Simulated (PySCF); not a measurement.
**BH3O3 (boric acid): levels of theory compared**

Aim: a comparison of 6 runs (BHLYP/def2-SVPD, M06-2X/def2-SVPD, PBE/def2-SVPD, PBE0/def2-SVPD, SVWN5/def2-SVPD, r2SCAN/def2-SVPD) of BH3O3 (boric acid). Input form: a Python script.

Program for the calculation: PySCF 2.14.0.

## (1) The molecule

BH3O3 has 7 atoms, charge 0, and is taken as a singlet. As SMILES, `OB(O)O`. The B2–O4 distance was set to 3.028 Å, away from the relaxed value. At this shape a bond of the SMILES string is far longer than usual.

Bond lengths: O1–B2 1.367 Å, B2–O3 1.360 Å, O1–H5 0.957 Å, O3–H6 0.959 Å, O4–H7 0.957 Å. Angles: O1–B2–O3 116.5°, B2–O1–H5 115.3°, B2–O3–H6 111.6°.

## (2) The energy at BHLYP/def2-SVPD (run 1)

The input, run.py:

```python
from pyscf import gto, dft

system = gto.M(
    atom='''
O   -1.845169   1.251993   1.730799
B   -0.747669   0.442593   1.637599
O   -0.234269  -0.019907   2.808999
O    0.600700  -0.381300  -0.945400
H   -2.192869   1.567993   0.897399
H    0.531331  -0.578807   2.663399
H    0.210500  -0.035700  -1.748300
''',
    max_memory=1860,
    verbose=4,
    basis='def2-svpd',
)

mf = dft.RKS(system)
mf.xc = 'bhandhlyp'
mf.grids.level = 5
mf.conv_tol = 1e-10
mf.kernel()
if not mf.converged:
    mf = mf.newton().run(mf.mo_coeff, mf.mo_occ)

e_tot = mf.e_tot
print('E = %.10f Eh' % e_tot)
```

Started as:

```sh
$ OMP_NUM_THREADS=1 python run.py
```

Standard output:

```text
PySCF version 2.14.0

[... 83 lines left out ...]
converged SCF energy = -251.951460540902
E = -251.9514605409 Eh
```

Wall time 23 s (1 thread of Arm Neoverse V2, shared host); peak memory 0.59 GiB.

## (3) The energy at M06-2X/def2-SVPD (run 2)

The input, calc.py:

```python
from pyscf import gto, dft

mol = gto.M(
    atom='''
O   -1.845169   1.251993   1.730799
B   -0.747669   0.442593   1.637599
O   -0.234269  -0.019907   2.808999
O    0.600700  -0.381300  -0.945400
H   -2.192869   1.567993   0.897399
H    0.531331  -0.578807   2.663399
H    0.210500  -0.035700  -1.748300
''',
    verbose=4,
    basis='def2-svpd',
    max_memory=1860,
)

ks = dft.RKS(mol)
ks.xc = 'm06-2x'
ks.grids.level = 5
ks.conv_tol = 1e-10
ks.kernel()
if not ks.converged:
    ks = ks.newton().run(ks.mo_coeff, ks.mo_occ)

energy = ks.e_tot
print('E(%s) = %.9f' % ('M06-2X', energy))
```

Started as:

```sh
$ OMP_NUM_THREADS=1 python calc.py
```

Standard output:

```text
PySCF version 2.14.0

[... 86 lines left out ...]
converged SCF energy = -251.982238140957
E(M06-2X) = -251.982238141
```

Run time: 57 s. Hardware: 1 thread of Arm Neoverse V2, shared host; peak memory 0.63 GiB.

Run 3 isn't shown in full; the table further down has it.

## (4) The energy at PBE0/def2-SVPD (run 4)

The input, calc.py:

```python
from pyscf import gto, dft

mol = gto.M(
    atom='''
O     -3.486864     2.365924     3.270736
B     -1.412890     0.836380     3.094614
O     -0.442704    -0.037619     5.308239
O      1.135158    -0.720553    -1.786547
H     -4.143922     2.963077     1.695838
H      1.004070    -1.093787     5.033095
H      0.397787    -0.067463    -3.303808
''',
    verbose=3,
    unit='bohr',
    spin=0,
    basis='def2-svpd',
    max_memory=1860,
)

calc0 = dft.RKS(mol, xc='pbe0')
calc0.grids.level = 5
calc0.conv_tol = 1e-10
calc0.kernel()
if not calc0.converged:
    calc0 = calc0.newton().run(calc0.mo_coeff, calc0.mo_occ)

e_final = calc0.e_tot
print(f'total energy: {e_final:.8f} hartree')
```

Started as:

```sh
$ OMP_NUM_THREADS=1 python calc.py
```

Standard output:

```text
converged SCF energy = -251.819184411561
total energy: -251.81918441 hartree
```

Run time: 23 s. Hardware: 1 thread of Arm Neoverse V2, shared host; peak memory 0.59 GiB.

Run 5 isn't shown in full; the table further down has it.

## (5) The energy at r2SCAN/def2-SVPD (run 6)

The input, run.py:

```python
from pyscf import gto, dft

molecule = gto.M(
    atom=[
    ('O', (-1.845169, 1.251993, 1.730799)),
    ('B', (-0.747669, 0.442593, 1.637599)),
    ('O', (-0.234269, -0.019907, 2.808999)),
    ('O', (0.600700, -0.381300, -0.945400)),
    ('H', (-2.192869, 1.567993, 0.897399)),
    ('H', (0.531331, -0.578807, 2.663399)),
    ('H', (0.210500, -0.035700, -1.748300)),
],
    verbose=3,
    max_memory=1860,
    spin=0,
    basis='def2-svpd',
)

calc0 = dft.RKS(molecule)
calc0.xc = 'r2scan'
calc0.conv_tol = 1e-10
calc0.grids.level = 5
calc0.kernel()
if not calc0.converged:
    calc0 = calc0.newton().run(calc0.mo_coeff, calc0.mo_occ)

e_final = calc0.e_tot
print('Final energy', e_final)
```

Started as:

```sh
$ OMP_NUM_THREADS=1 python run.py
```

Standard output:

```text
converged SCF energy = -251.973011614102
Final energy -251.97301161410178
```

Run time: 56 s. Hardware: 1 thread of Arm Neoverse V2, shared host; peak memory 0.63 GiB.

## (6) Overview of the runs

```csv
run,level,energy (Eh),dipole moment (D),HOMO energy (eV),LUMO energy (eV),wall time
1,BHLYP/def2-SVPD,-251.951461,3.87,-7.92,-3.27,23 s
2,M06-2X/def2-SVPD,-251.982238,3.80,-8.01,-3.27,57 s
3,PBE/def2-SVPD,-251.844312,3.28,-5.24,-4.69,30 s
4,PBE0/def2-SVPD,-251.819184,3.54,-6.89,-4.02,23 s
5,SVWN5/def2-SVPD,-250.219918,3.28,-5.38,-4.88,20 s
6,r2SCAN/def2-SVPD,-251.973012,3.38,-5.53,-4.61,56 s
```

## (7) Outcome

```
            quantity          value
 run 6: total energy  -251.97301 Eh
run 6: dipole moment         3.38 D
  run 6: HOMO energy       -5.53 eV
  run 6: LUMO energy       -4.61 eV
run 6: HOMO–LUMO gap        0.92 eV
```

**Reading.** The dipole moment (its size) runs from 3.28 D (PBE/def2-SVPD) to 3.87 D (BHLYP/def2-SVPD). The HOMO–LUMO gap runs from 0.51 eV (SVWN5/def2-SVPD) to 4.74 eV (M06-2X/def2-SVPD). Totals of different functionals can't be ranked against each other. In all runs a closed-shell determinant meets a far-stretched bond; if it breaks into open shells, such a determinant describes it badly, and no broken-symmetry solution was shown. All runs together took 3.5 min, the longest 57 s.
